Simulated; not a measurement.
# Sb started on a K site and Sb started on a K site in perovskite KNbO3, 40 atoms, charge 0, part 2 of 3

unnamed code, PAW. Earlier steps stand in the parts before.

## (3) HSE06 on the final geometry

Contents of in.yaml:

```yaml
crystal:
  lattice:
    - [7.972960, 0.000000, 0.000000]
    - [0.000000, 7.972960, 0.000000]
    - [0.000000, 0.000000, 7.972960]
  atoms:
    - { symbol: K, position: [0.994981, 0.999222, 0.000043] }
    - { symbol: K, position: [0.997241, 0.999171, 0.500397] }
    - { symbol: K, position: [0.997124, 0.499563, 0.000145] }
    - { symbol: K, position: [0.494701, 0.999255, 0.000107] }
    - { symbol: K, position: [0.497292, 0.999183, 0.500393] }
    - { symbol: K, position: [0.497471, 0.499623, 0.000018] }
    - { symbol: Sb, position: [0.907806, 0.499199, 0.500278] }
    - { symbol: Sb, position: [0.408356, 0.499098, 0.499970] }
    - { symbol: Nb, position: [0.241398, 0.240969, 0.241734] }
    - { symbol: Nb, position: [0.239272, 0.244496, 0.754196] }
    - { symbol: Nb, position: [0.239372, 0.753355, 0.245241] }
    - { symbol: Nb, position: [0.238650, 0.756739, 0.757565] }
    - { symbol: Nb, position: [0.741443, 0.240891, 0.241759] }
    - { symbol: Nb, position: [0.739261, 0.244345, 0.754353] }
    - { symbol: Nb, position: [0.739356, 0.753460, 0.245400] }
    - { symbol: Nb, position: [0.738613, 0.756865, 0.757697] }
    - { symbol: O, position: [0.256118, 0.249206, 0.001228] }
    - { symbol: O, position: [0.275602, 0.265677, 0.501573] }
    - { symbol: O, position: [0.255090, 0.749226, 0.999354] }
    - { symbol: O, position: [0.276162, 0.732582, 0.499602] }
    - { symbol: O, position: [0.756063, 0.249152, 0.001231] }
    - { symbol: O, position: [0.775807, 0.265528, 0.501565] }
    - { symbol: O, position: [0.756041, 0.749262, 0.999423] }
    - { symbol: O, position: [0.774960, 0.732833, 0.499681] }
    - { symbol: O, position: [0.007381, 0.251392, 0.251934] }
    - { symbol: O, position: [0.006111, 0.249542, 0.752865] }
    - { symbol: O, position: [0.006137, 0.751964, 0.250023] }
    - { symbol: O, position: [0.005889, 0.749557, 0.750685] }
    - { symbol: O, position: [0.507340, 0.250934, 0.251973] }
    - { symbol: O, position: [0.506058, 0.247835, 0.752793] }
    - { symbol: O, position: [0.506067, 0.752467, 0.248988] }
    - { symbol: O, position: [0.505825, 0.751301, 0.751864] }
    - { symbol: O, position: [0.255825, 0.000445, 0.250039] }
    - { symbol: O, position: [0.254689, 0.998530, 0.749989] }
    - { symbol: O, position: [0.275945, 0.500766, 0.266270] }
    - { symbol: O, position: [0.276370, 0.498728, 0.733622] }
    - { symbol: O, position: [0.756294, 0.000416, 0.250022] }
    - { symbol: O, position: [0.756383, 0.998541, 0.750245] }
    - { symbol: O, position: [0.775498, 0.500749, 0.266591] }
    - { symbol: O, position: [0.774720, 0.498780, 0.733538] }
  symmetry: { detect: false }
kpoints:
  mp_grid: { grid: [1, 1, 1], shift: [0.25, 0.25, 0.25] }
hamiltonian:
  xc: hse06
scf:
  occupations: { method: fermi_dirac, width: 0.01 }
output:
  forces: true
  eigenvalues: true
  populations: true
  eigenstates: { kpoints: [[0.25, 0.25, 0.25]], e_range: [-6.0, 6.0], localisation: true }
```

Command:

```sh
> dft run in.yaml --threads 8 --pin off --max-ram 13300MiB --runs-dir r --events-out ev --progress --plain
```

Standard output:

```text
Pseudopotentials: kind: paw
Functional definition: HSE06
  parameter a = 0.25
  parameter omega = 0.11/bohr
  exchange = pbe_x - a*pbe_x_sr(omega) + a*exact_x_sr(omega)
  correlation = pbe_c
Crystal: 40 atoms, lattice volume = 506.826 Å³
Basis set: ecut = 420 eV, 9843 PW (Γ), exchange–correlation on 108×108×108 points (8 copies of the dense FFT grid, shifted against one another)
Bands: 206, of which v1, the nominal top of the filled ones, is band 166 counted from 1 (165 counted from 0)
Symmetry: 1 space group operations
k-points: 1
Non-local potential: K, projectors of the file, l = 0: 3, l = 1: 2, l = 2: 2
Non-local potential: Sb, projectors of the file, l = 0: 2, l = 1: 2, l = 2: 2, l = 3: 2
Non-local potential: Nb, projectors of the file, l = 0: 3, l = 1: 2, l = 2: 2, l = 3: 1
Non-local potential: O, projectors of the file, l = 0: 2, l = 1: 2, l = 2: 1
PAW form: soft (Blöchl's): semilocal exchange-correlation on the pseudo side does not see the compensation charge
PAW frozen core: K, regenerated for the run's functional, and the local potential with it (the file was generated under x = pbe(κ = 0.804, μ = 0.2195149727645171), c = pbe(β = 0.06672455060314922))
PAW frozen core: Sb, regenerated for the run's functional, and the local potential with it (the file was generated under x = pbe(κ = 0.804, μ = 0.2195149727645171), c = pbe(β = 0.06672455060314922))
PAW frozen core: Nb, regenerated for the run's functional, and the local potential with it (the file was generated under x = pbe(κ = 0.804, μ = 0.2195149727645171), c = pbe(β = 0.06672455060314922))
PAW frozen core: O, regenerated for the run's functional, and the local potential with it (the file was generated under x = pbe(κ = 0.804, μ = 0.2195149727645171), c = pbe(β = 0.06672455060314922))
PAW one-centre angular grid: K, 110 points (default); XC on 64 Gauss nodes
PAW one-centre angular grid: Sb, 590 points (default); XC on 64 Gauss nodes
PAW one-centre angular grid: Nb, 590 points (default); XC on 64 Gauss nodes
PAW one-centre angular grid: O, 110 points (default); XC on 96 Gauss nodes
Initial density: superposition of atomic densities (neutral atoms: chi_scale 0, normalization atom), corrected by the library's trained network
Initial wavefunctions: pseudopotential atomic-orbital guess
Functional: x = pbe(κ = 0.804, μ = 0.2195149727645171), c = pbe(β = 0.06672455060314922), warm-up for x = pbe(κ = 0.804, μ = 0.2195149727645171) + 0.25 (exact − pbe) at short range (hse, ω = 0.20786987370883472 Å⁻¹), c = pbe(β = 0.06672455060314922); HSE06 as pw.x's `hse` composes it (authors' and Libxc's form: `xc: wpbeh`)
SCF iter   1: F=—  HF=-72265.397053 eV  |F-HF|=—  |Δ(HF+E_count)|=         —  Δρ=1.21e-2  dr2=4.97e-1  ethr=1.77e-3  ⟨swp⟩=15.0  Hψ=923  notcnv=0
preconditioner: auto → none  [insulator: Δε(μ)=0.445 eV  Ē_g=12.308 eV  σ=0.010 eV  W_gap=1.00  n_scr=146 (ndim 8)  ℏωp=25.3 eV  f_vac=0.017  D(μ)=0.00/eV (n_scr^D=0)]
SCF iter   2: F=—  HF=-72265.341982 eV  |F-HF|=—  |Δ(HF+E_count)|=   5.51e-2  Δρ=8.48e-3  dr2=3.99e-1  ethr=1.50e-4  ⟨swp⟩=7.0  Hψ=583  notcnv=0  defer=3
SCF iter   3: F=—  HF=-72265.312723 eV  |F-HF|=—  |Δ(HF+E_count)|=   2.93e-2  Δρ=5.20e-3  dr2=2.59e-1  ethr=1.20e-4  ⟨swp⟩=6.0  Hψ=554  notcnv=0  defer=3
SCF iter   4: F=—  HF=-72265.285996 eV  |F-HF|=—  |Δ(HF+E_count)|=   2.67e-2  Δρ=3.37e-3  dr2=8.56e-2  ethr=7.80e-5  ⟨swp⟩=10.0  Hψ=484  notcnv=0
iter 5 solved again at ethr=1.60e-6 eV; its pass at ethr=2.58e-5 eV (dr2=5.31e-3 eV) is discarded
SCF iter   5: F=—  HF=-72265.273986 eV  |F-HF|=—  |Δ(HF+E_count)|=   1.20e-2  Δρ=1.15e-3  dr2=5.16e-3  ethr=1.60e-6  ⟨swp⟩=14.0  Hψ=889  notcnv=0
SCF iter   6: F=—  HF=-72265.273538 eV  |F-HF|=—  |Δ(HF+E_count)|=   4.48e-4  Δρ=5.99e-4  dr2=6.64e-4  ethr=1.56e-6  ⟨swp⟩=13.0  Hψ=455  notcnv=0
SCF iter   7: F=—  HF=-72265.273632 eV  |F-HF|=—  |Δ(HF+E_count)|=   9.48e-5  Δρ=2.31e-4  dr2=1.29e-4  ethr=2.00e-7  ⟨swp⟩=3.0  Hψ=381  notcnv=0
SCF iter   8: F=—  HF=-72265.273646 eV  |F-HF|=—  |Δ(HF+E_count)|=   1.37e-5  Δρ=6.30e-5  dr2=2.87e-5  ethr=3.90e-8  ⟨swp⟩=3.0  Hψ=393  notcnv=0
SCF iter   9: F=—  HF=-72265.273647 eV  |F-HF|=—  |Δ(HF+E_count)|=   3.75e-7  Δρ=3.36e-5  dr2=1.13e-5  ethr=8.64e-9  ⟨swp⟩=3.0  Hψ=375  notcnv=0
SCF iter  10: F=-72265.273645 eV  HF=-72265.273646 eV  |F-HF|=3.14e-7  |Δ(HF+E_count)|=   8.64e-7  Δρ=1.66e-5  dr2=9.80e-7  ethr=3.40e-9  ⟨swp⟩=2.0  Hψ=372  notcnv=0
SCF 1 stopped early in 10 iterations: F = -72265.273645 eV  dr2 = 9.80e-7
Initial density: handed on by an earlier stage of this run
Initial wavefunctions: those handed on with the density
Functional: x = pbe(κ = 0.804, μ = 0.2195149727645171) + 0.25 (exact − pbe) at short range (hse, ω = 0.20786987370883472 Å⁻¹), c = pbe(β = 0.06672455060314922); HSE06 as pw.x's `hse` composes it (authors' and Libxc's form: `xc: wpbeh`)
Exchange kernel: α = 0.2500, screened, ω = 0.2079 Å⁻¹, Wigner–Seitz truncation, v(0) = 776.4164 eV·Å³, q-mesh 1×1×1, nearest image of the exchange supercell L = 7.97 Å, pair-density grid 40×40×40, without the augmentation charges, whose exchange is taken in its separable form (sized by the pseudopotential files, 54×54×54 at the most)
Frozen-core exchange: fock
SCF iter   1: F=—  HF=-72291.174125 eV  |F-HF|=—  |Δ(HF+E_count)|=         —  Δρ=1.45e-2  dr2=1.73e0  ethr=2.95e-9  ⟨swp⟩=18.0  Hψ=1481  notcnv=0
preconditioner: auto → none  [insulator: Δε(μ)=0.982 eV  Ē_g=14.698 eV  σ=0.010 eV  W_gap=1.00  n_scr=146 (ndim 8)  ℏωp=25.3 eV  f_vac=0.015  D(μ)=0.00/eV (n_scr^D=0)]
SCF iter   2: F=—  HF=-72290.832221 eV  |F-HF|=—  |Δ(HF+E_count)|=   3.42e-1  Δρ=1.29e-2  dr2=8.04e-1  ethr=2.95e-9  ⟨swp⟩=9.0  Hψ=1287  notcnv=0
SCF iter   3: F=—  HF=-72290.666683 eV  |F-HF|=—  |Δ(HF+E_count)|=   1.66e-1  Δρ=3.07e-3  dr2=5.44e-2  ethr=2.95e-9  ⟨swp⟩=7.0  Hψ=1121  notcnv=0
SCF iter   4: F=—  HF=-72290.812588 eV  |F-HF|=—  |Δ(HF+E_count)|=   1.46e-1  Δρ=2.47e-3  dr2=4.17e-2  ethr=2.95e-9  ⟨swp⟩=6.0  Hψ=1073  notcnv=0
SCF iter   5: F=—  HF=-72290.804022 eV  |F-HF|=—  |Δ(HF+E_count)|=   8.57e-3  Δρ=1.11e-3  dr2=1.65e-2  ethr=2.95e-9  ⟨swp⟩=6.0  Hψ=1011  notcnv=0
SCF iter   6: F=—  HF=-72290.801594 eV  |F-HF|=—  |Δ(HF+E_count)|=   2.43e-3  Δρ=4.84e-4  dr2=1.55e-3  ethr=2.95e-9  ⟨swp⟩=5.0  Hψ=885  notcnv=0
SCF iter   7: F=—  HF=-72290.803915 eV  |F-HF|=—  |Δ(HF+E_count)|=   2.32e-3  Δρ=4.84e-4  dr2=1.57e-3  ethr=2.95e-9  ⟨swp⟩=5.0  Hψ=867  notcnv=0
SCF iter   8: F=—  HF=-72290.803617 eV  |F-HF|=—  |Δ(HF+E_count)|=   2.98e-4  Δρ=1.32e-4  dr2=1.31e-4  ethr=2.95e-9  ⟨swp⟩=5.0  Hψ=684  notcnv=0
SCF iter   9: F=—  HF=-72290.803736 eV  |F-HF|=—  |Δ(HF+E_count)|=   1.18e-4  Δρ=1.13e-4  dr2=8.97e-5  ethr=2.95e-9  ⟨swp⟩=5.0  Hψ=594  notcnv=0
SCF iter  10: F=-72290.803660 eV  HF=-72290.803738 eV  |F-HF|=7.86e-5  |Δ(HF+E_count)|=   2.58e-6  Δρ=5.07e-5  dr2=2.10e-5  ethr=2.95e-9  ⟨swp⟩=4.0  Hψ=486  notcnv=0
SCF 2 stopped early in 10 iterations: F = -72290.803660 eV  dr2 = 2.10e-5
  Residual-converged pass: ⟨swp⟩=3.0  Hψ=537  notcnv=0  max |occ|·‖R‖ = 6.5e-6 eV (tolerance 6.7e-6 eV)  dr2=2.10e-5  dr2_onsite=7.37e-7  max |Δocc| = 0.0e0
[... from here the SCF cycle lines were not kept, up to the last twenty ...]
hybrid outer 1: dexx = +1.640e-1 eV, tail = 2.23e-4 eV
SCF iter   1: F=—  HF=-72290.801871 eV  |F-HF|=—  |Δ(HF+E_count)|=         —  Δρ=4.11e-5  dr2=9.20e-6  ethr=3.36e-7  ⟨swp⟩=7.0  Hψ=449  notcnv=0
preconditioner: auto → none  [insulator: Δε(μ)=1.033 eV  Ē_g=14.451 eV  σ=0.010 eV  W_gap=1.00  n_scr=146 (ndim 8)  ℏωp=25.3 eV  f_vac=0.016  D(μ)=0.00/eV (n_scr^D=0)]
SCF iter   2: F=—  HF=-72290.801878 eV  |F-HF|=—  |Δ(HF+E_count)|=   7.03e-6  Δρ=4.15e-5  dr2=2.73e-5  ethr=2.53e-9  ⟨swp⟩=5.0  Hψ=530  notcnv=0
SCF iter   3: F=—  HF=-72290.801875 eV  |F-HF|=—  |Δ(HF+E_count)|=   2.92e-6  Δρ=1.86e-5  dr2=1.06e-6  ethr=2.53e-9  ⟨swp⟩=4.0  Hψ=422  notcnv=0
SCF iter   4: F=—  HF=-72290.801875 eV  |F-HF|=—  |Δ(HF+E_count)|=   1.73e-7  Δρ=8.13e-6  dr2=8.02e-7  ethr=2.91e-10  ⟨swp⟩=4.0  Hψ=422  notcnv=0  defer=3
SCF iter   5: F=—  HF=-72290.801875 eV  |F-HF|=—  |Δ(HF+E_count)|=   5.37e-8  Δρ=4.79e-6  dr2=4.04e-7  ethr=2.25e-10  ⟨swp⟩=4.0  Hψ=389  notcnv=0  defer=3
SCF iter   6: F=—  HF=-72290.801875 eV  |F-HF|=—  |Δ(HF+E_count)|=   5.65e-8  Δρ=1.67e-6  dr2=2.08e-8  ethr=1.12e-10  ⟨swp⟩=3.0  Hψ=389  notcnv=0  defer=3
SCF iter   7: F=-72290.801875 eV  HF=-72290.801875 eV  |F-HF|=1.69e-9  |Δ(HF+E_count)|=   2.33e-9  Δρ=7.77e-7  dr2=2.56e-9  ethr=5.90e-12  ⟨swp⟩=6.0  Hψ=441  notcnv=0  defer=2
SCF 3 converged in 7 iterations: F = -72290.801875 eV  dr2 = 2.56e-9
  Residual-converged pass: ⟨swp⟩=3.0  Hψ=394  notcnv=0  max |occ|·‖R‖ = 1.9e-6 eV (tolerance 2.0e-6 eV)  dr2=2.51e-9  dr2_onsite=1.50e-10  max |Δocc| = 0.0e0
hybrid outer 2: dexx = +5.496e-6 eV, tail = 3.20e-8 eV, Δε = 3.81e-3 eV (about 5.97e-5 eV left of the loop's levels), ΔF = 5.58e-3 eV/Å (tail 3.70e-4)
WARN: the filled states extend beyond the cell (their overlap across the Brillouin zone is 0.106, against 0 in a metal and nearly 1 for localised states). With one k-point a hybrid's gap, moments and forces can then be wrong. Use a denser k-mesh, or a larger cell for a defect
NSCF: frozen V_eff on 1 k-points
hybrid SCF converged: 2 outer / 17 inner (+10 warm-up), last move |dexx| = 5.50e-6 eV, tail = 3.20e-8 eV
Stability not checked: this state was not tested for a lower state beside it, because the functional holds exact exchange (a hybrid, or Hartree-Fock), whose exchange loop this test does not read (fock_operator; see scf.lower_state_search)
Free energy (F): -72290.801875 eV
Harris-Foulkes:  -72290.801875 eV  (|F-HF|=1.69e-9)
Internal energy: -72290.801875 eV  (E = F + TS)
E sigma→0 (E₀):  -72290.801875 eV
Fermi energy:    12.221773 eV
--- Per-component energies (eV) ---
  E_band       = -2413.410011
  E_kinetic    = 9364.647615
  E_local      = -21135.955642  (includes V_loc(G=0)·N_el)
  E_nonlocal   = 2835.491705
  E_hartree    = 7609.155084
  E_xc         = -3432.689233
  E_vxc        = -4112.638167  (∫ρ·V_xc dr)
  E_exx        = -985.086347  (= α·E_x^exact, valence–valence)
  E_paw        = -42106.997600  (= ΣΔE_a)
  E_vpaw       = -2613.152741  (= ΣTr[D̂ρ^β])
  E_aug_tail   = 0.058634  (compensation charges beyond the density's cutoff)
  E_ewald      = -24434.649539
  E_core_change = -4.776555  (= ΣΔE_core)
  E_smearing   = -0.000000  (= −TS)
  E_closure    = 0.000003  (closes the sum)
  Σ components = -72290.801875   (vs F -72290.801875, Δ=0.00e0)
--- Forces (eV/Å), atoms counted from 1 ---
  atom   1  K      0.01841437    -0.00405280    -0.00134258
  atom   2  K      0.01889139     0.00070527    -0.00366015
  atom   3  K      0.01945714    -0.00180288    -0.00248220
  atom   4  K      0.01913980    -0.00367152    -0.00226534
  atom   5  K      0.01587194    -0.00069389    -0.00409923
  atom   6  K      0.01453358    -0.00489553    -0.00114963
  atom   7  Sb    -0.46474158     0.00413125    -0.00091353
  atom   8  Sb    -0.47089711     0.00402982     0.00117097
  atom   9  Nb    -0.17025738    -0.15170862    -0.15176038
  atom  10  Nb    -0.16992969    -0.13550233     0.14368907
  atom  11  Nb    -0.17588890     0.14219654    -0.13207128
  atom  12  Nb    -0.13604295     0.16184964     0.16923705
  atom  13  Nb    -0.17628241    -0.15015817    -0.14337849
  atom  14  Nb    -0.16561558    -0.13961720     0.12319213
  atom  15  Nb    -0.17774544     0.14124298    -0.16021383
  atom  16  Nb    -0.11945780     0.17910460     0.18884391
  atom  17  O     -0.05685818    -0.01922365     0.08438557
  atom  18  O      0.07305386     0.23533324    -0.02222071
  atom  19  O     -0.06345323     0.00121664    -0.04606461
  atom  20  O      0.04567870    -0.24178847    -0.00026275
  atom  21  O     -0.05488950    -0.01367325     0.09106701
  atom  22  O      0.06236815     0.23067852    -0.00835351
  atom  23  O     -0.07110734    -0.00446685    -0.04443138
  atom  24  O      0.05752312    -0.24152596    -0.00127997
  atom  25  O      0.24347185    -0.00734196    -0.00630137
  atom  26  O      0.26485250     0.01396014    -0.01719525
  atom  27  O      0.27087186    -0.02139166     0.01859940
  atom  28  O      0.26352053    -0.00548864    -0.00721501
  atom  29  O      0.25702602    -0.00411369    -0.00482501
  atom  30  O      0.27732165     0.02686610    -0.01467303
  atom  31  O      0.28347387    -0.02527416     0.02624180
  atom  32  O      0.26859021    -0.01975805    -0.01847829
  atom  33  O     -0.05129035     0.08599071    -0.01769456
  atom  34  O     -0.05658489    -0.04300495     0.00036164
  atom  35  O      0.06870936    -0.01912673     0.23822352
  atom  36  O      0.04680281     0.00629642    -0.24445570
  atom  37  O     -0.05607042     0.08956823    -0.01430322
  atom  38  O     -0.07694714    -0.04753004    -0.00623180
  atom  39  O      0.06803220    -0.01407373     0.23177271
  atom  40  O      0.05639219    -0.00328597    -0.23955973
  max |Σ_I F_I| component: 9.77e-5 eV/Å
--- Band table (eV) ---
  k-point 0: bands = ["-49.2000", "-49.1971", "-49.1535", "-49.1501", "-49.0102", "-49.0095", "-49.0072", "-49.0066", "-24.2955", "-24.2828", "-24.1723", "-24.1717", "-24.1707", "-24.1589", "-24.0517", "-24.0507", "-24.0249", "-24.0207", "-24.0184", "-24.0145", "-23.9734", "-23.9728", "-23.9660", "-23.9646", "-23.7954", "-23.7887", "-23.7878", "-23.7821", "-23.7404", "-23.7336", "-23.7325", "-23.7250", "-21.5809", "-21.5795", "-21.5234", "-21.5216", "-21.4791", "-21.4762", "-21.4729", "-21.4700", "-21.4089", "-21.4012", "-21.2641", "-21.2582", "-21.2498", "-21.2494", "-21.1643", "-21.1540", "-11.3184", "-11.2165", "-10.7320", "-10.7156", "-10.6079", "-10.5813", "-10.2692", "-10.2610", "-10.2352", "-10.1625", "-10.1482", "-10.1174", "-9.8108", "-9.7855", "-9.7129", "-9.6830", "-9.6549", "-9.6211", "-9.5663", "-9.5476", "-9.3900", "-9.3556", "-9.3340", "-9.3190", "-3.6414", "-3.6076", "-3.5467", "-3.5341", "-3.5205", "-3.4950", "-3.4933", "-3.4792", "-3.4660", "-3.4496", "-3.4432", "-3.4331", "-3.4194", "-3.3880", "-3.3673", "-3.3506", "-3.3484", "-3.3371", "-0.0849", "-0.0225", "2.5729", "2.5985", "2.7232", "2.7441", "2.9592", "2.9971", "3.0048", "3.1428", "3.1649", "3.2636", "3.3285", "3.3463", "3.4737", "3.7163", "3.7540", "3.7885", "3.9115", "3.9457", "4.1704", "4.2120", "4.2536", "4.4123", "4.5360", "4.6154", "4.6226", "4.7761", "4.8442", "4.9508", "4.9544", "4.9945", "5.0940", "5.1282", "5.1985", "5.3641", "5.3901", "5.5015", "5.5387", "5.5658", "5.7080", "5.7248", "5.7842", "5.9150", "5.9382", "6.0001", "6.0559", "6.1077", "6.1860", "6.2260", "6.3145", "6.3380", "6.3936", "6.4082", "6.4631", "6.5014", "6.6453", "6.6911", "6.7162", "6.7648", "6.7752", "6.7827", "6.8492", "6.9092", "6.9144", "6.9997", "7.3277", "7.4093", "7.5027", "7.5681", "7.6484", "7.6962", "8.0129", "8.0747", "11.6340", "11.7065", "12.7392", "12.7548", "12.7752", "12.8734", "13.3919", "13.4636", "13.5984", "13.6034", "13.8932", "14.0450", "14.1187", "14.1404", "14.1496", "14.2586", "14.3510", "14.3543", "14.4882", "14.6063", "14.9194", "14.9670", "15.1031", "15.1129", "15.1185", "15.1212", "15.6229", "15.8287", "15.8947", "16.2865", "16.9260", "16.9330", "17.0062", "17.0403", "17.0465", "17.5656", "17.7312", "17.8305", "17.9171", "18.4764", "18.5502", "18.5887"]
--- Löwdin populations: 40 sites ---
  site symbol       q [e]
     0      K      8.1723
     1      K      8.1947
     2      K      8.1947
     3      K      8.1723
     4      K      8.1947
     5      K      8.1947
     6     Sb     13.4987
     7     Sb     13.4992
     8     Nb     11.4984
     9     Nb     11.5374
    10     Nb     11.5373
    11     Nb     11.5050
    12     Nb     11.4989
    13     Nb     11.5378
    14     Nb     11.5375
    15     Nb     11.5049
    16      O      6.7071
    17      O      6.8040
    18      O      6.7087
    19      O      6.8051
    20      O      6.7066
    21      O      6.8046
    22      O      6.7095
    23      O      6.8043
    24      O      6.7419
    25      O      6.7346
    26      O      6.7349
    27      O      6.7368
    28      O      6.7423
    29      O      6.7347
    30      O      6.7351
    31      O      6.7368
    32      O      6.7072
    33      O      6.7088
    34      O      6.8040
    35      O      6.8051
    36      O      6.7065
    37      O      6.7089
    38      O      6.8043
    39      O      6.8046
  spilling = 0.005196 (of n_electrons = 332.000000)
```

Run time: 86 s. Hardware: 8 threads of Intel Xeon Platinum 8259CL at 2.50GHz, shared host; peak memory 2.3 GiB.

The program warns that the k points sampled are too few to trust the gap.

Top filled level 11.706 eV, lowest empty level 12.739 eV: 1.03 eV apart at the single k point (¼, ¼, ¼).

Frontier states and how far they spread:

| level (eV) | spin | filling | atoms sharing it | main element | its share | largest atom |
| --- | --- | --- | --- | --- | --- | --- |
| -0.07 | both | 2.00 | 16.2 | Nb | 0.67 | – |
| 0.00 | both | 2.00 | 16.0 | Nb | 0.68 | – |
| 1.03 | both | 0.00 | 15.1 | Nb | 0.65 | Nb13 (0.13) |
| 1.05 | both | 0.00 | 17.4 | Nb | 0.65 | – |
| 1.07 | both | 0.00 | 14.9 | Nb | 0.65 | Nb12 (0.13) |
| 1.17 | both | 0.00 | 17.0 | Nb | 0.66 | – |

On these atoms HSE06 leaves forces up to 0.47 eV/Å (on Sb8), as they were relaxed at another level of theory (and may have been on other k points).

(Continued in part 3 of 3.)
